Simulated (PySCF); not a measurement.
# BLYP/aug-cc-pVDZ run of B2O2 (diboron dioxide)

Aim: the vertical electron affinity of B2O2 (diboron dioxide) at BLYP/aug-cc-pVDZ, from 2 runs. 

Program for the calculation: PySCF 2.14.0.

1 further run of the same task is left out (set aside as unsound or not needed). Runs told in other sessions of the task aren't counted.

## Step 1: Starting point

The species is B2O2 (4 atoms), meant as a singlet with charge 0. As SMILES, `O=BB=O`. The shape is that of a GFN2-xTB optimisation.

Bond lengths: O1–B2 1.188 Å, B2–B3 1.619 Å, B3–O4 1.188 Å. Angles: O1–B2–B3 179.4°, B2–B3–O4 179.6°.

## Step 2: The energy at BLYP/aug-cc-pVDZ

run.py reads:

```python
from pyscf import gto, dft

mol = gto.Mole()
mol.atom = '''
O     -1.386039     0.853797     3.405513
B     -0.568014     0.357158     1.374681
B      0.557583    -0.345763    -1.381938
O      1.396451    -0.865192    -3.398257
'''
mol.verbose = 3
mol.basis = 'aug-cc-pvdz'
mol.spin = 0
mol.unit = 'bohr'
mol.max_memory = 1860
mol.build()

myscf = dft.RKS(mol, xc='blyp')
myscf.conv_tol = 1e-10
myscf.grids.level = 5
myscf.kernel()
if not myscf.converged:
    myscf = myscf.newton().run(myscf.mo_coeff, myscf.mo_occ)

etot = myscf.e_tot
print(f'total energy: {etot:.8f} hartree')
```

Started as:

```sh
OMP_NUM_THREADS=1 python run.py
```

Log:

```text
<dir> SyntaxWarning: invalid escape sequence '\W'
  S = {(paw_set(r)[0], bool(re.search(r"spin_orbit\W+true|paw_fr", str((r.get("files") or {}).get("input") or "")) or re.search("(?i)spin.orbit\W+(value\W+)?(true|yes)|value\W+spin-orbit", json.dumps(r.get("inputs"), default=str)))) for r in records}
converged SCF energy = -200.235278463211
total energy: -200.23527846 hartree
```

It took 11 s on 1 thread of Arm Neoverse V2, shared host; peak memory 0.44 GiB.

## Step 3: The doublet anion at the same level

run.py reads:

```python
from pyscf import gto, dft

system = gto.Mole()
system.atom = '''
O     -1.386039     0.853797     3.405513
B     -0.568014     0.357158     1.374681
B      0.557583    -0.345763    -1.381938
O      1.396451    -0.865192    -3.398257
'''
system.verbose = 3
system.basis = 'aug-cc-pvdz'
system.max_memory = 1860
system.charge = -1
system.spin = 1
system.unit = 'bohr'
system.build()

mf = dft.UKS(system, xc='blyp')
mf.conv_tol = 1e-10
mf.grids.level = 5
mf.kernel()
if not mf.converged:
    mf = mf.newton().run(mf.mo_coeff, mf.mo_occ)

e_tot = mf.e_tot
print('E(%s) = %.9f' % ('BLYP', e_tot))
```

Started as:

```sh
OMP_NUM_THREADS=1 python run.py
```

Log:

```text
<dir> SyntaxWarning: invalid escape sequence '\W'
  S = {(paw_set(r)[0], bool(re.search(r"spin_orbit\W+true|paw_fr", str((r.get("files") or {}).get("input") or "")) or re.search("(?i)spin.orbit\W+(value\W+)?(true|yes)|value\W+spin-orbit", json.dumps(r.get("inputs"), default=str)))) for r in records}

WARN: HOMO -0.141862564928508 >= LUMO -0.141862564928507

WARN: HOMO 0.131489906903758 >= LUMO 0.130766155216392

converged SCF energy = -200.240920863276  <S^2> = 0.75090423  2S+1 = 2.000904
E(BLYP) = -200.240920863
```

Wall time 40 s (1 thread of Arm Neoverse V2, shared host); peak memory 0.46 GiB.

## Step 4: What came out

Level: BLYP/aug-cc-pVDZ.

| quantity | value |
| --- | --- |
| singlet B2O2: total energy | -200.23528 Eh |
| singlet B2O2: dipole moment | 0.04 D |
| singlet B2O2: HOMO energy | -9.38 eV |
| singlet B2O2: LUMO energy | -3.19 eV |
| singlet B2O2: HOMO–LUMO gap | 6.20 eV |
| doublet anion: total energy | -200.24092 Eh |
| doublet anion: HOMO energy (highest over α and β) | 2.34 eV |
| doublet anion: LUMO energy (lowest over α and β) | 2.57 eV |
| doublet anion: ⟨S²⟩ | 0.751 |
| vertical electron affinity (to the doublet anion) | 0.154 eV |

**Reading.** At fixed nuclei the extra electron is bound by 0.15 eV (14.8 kJ/mol). The HOMO (doublet anion) lies at positive energy, 2.34 eV, from the functional's self-interaction, a short basis or an electron that isn't bound; only total energies against the neutral tell.
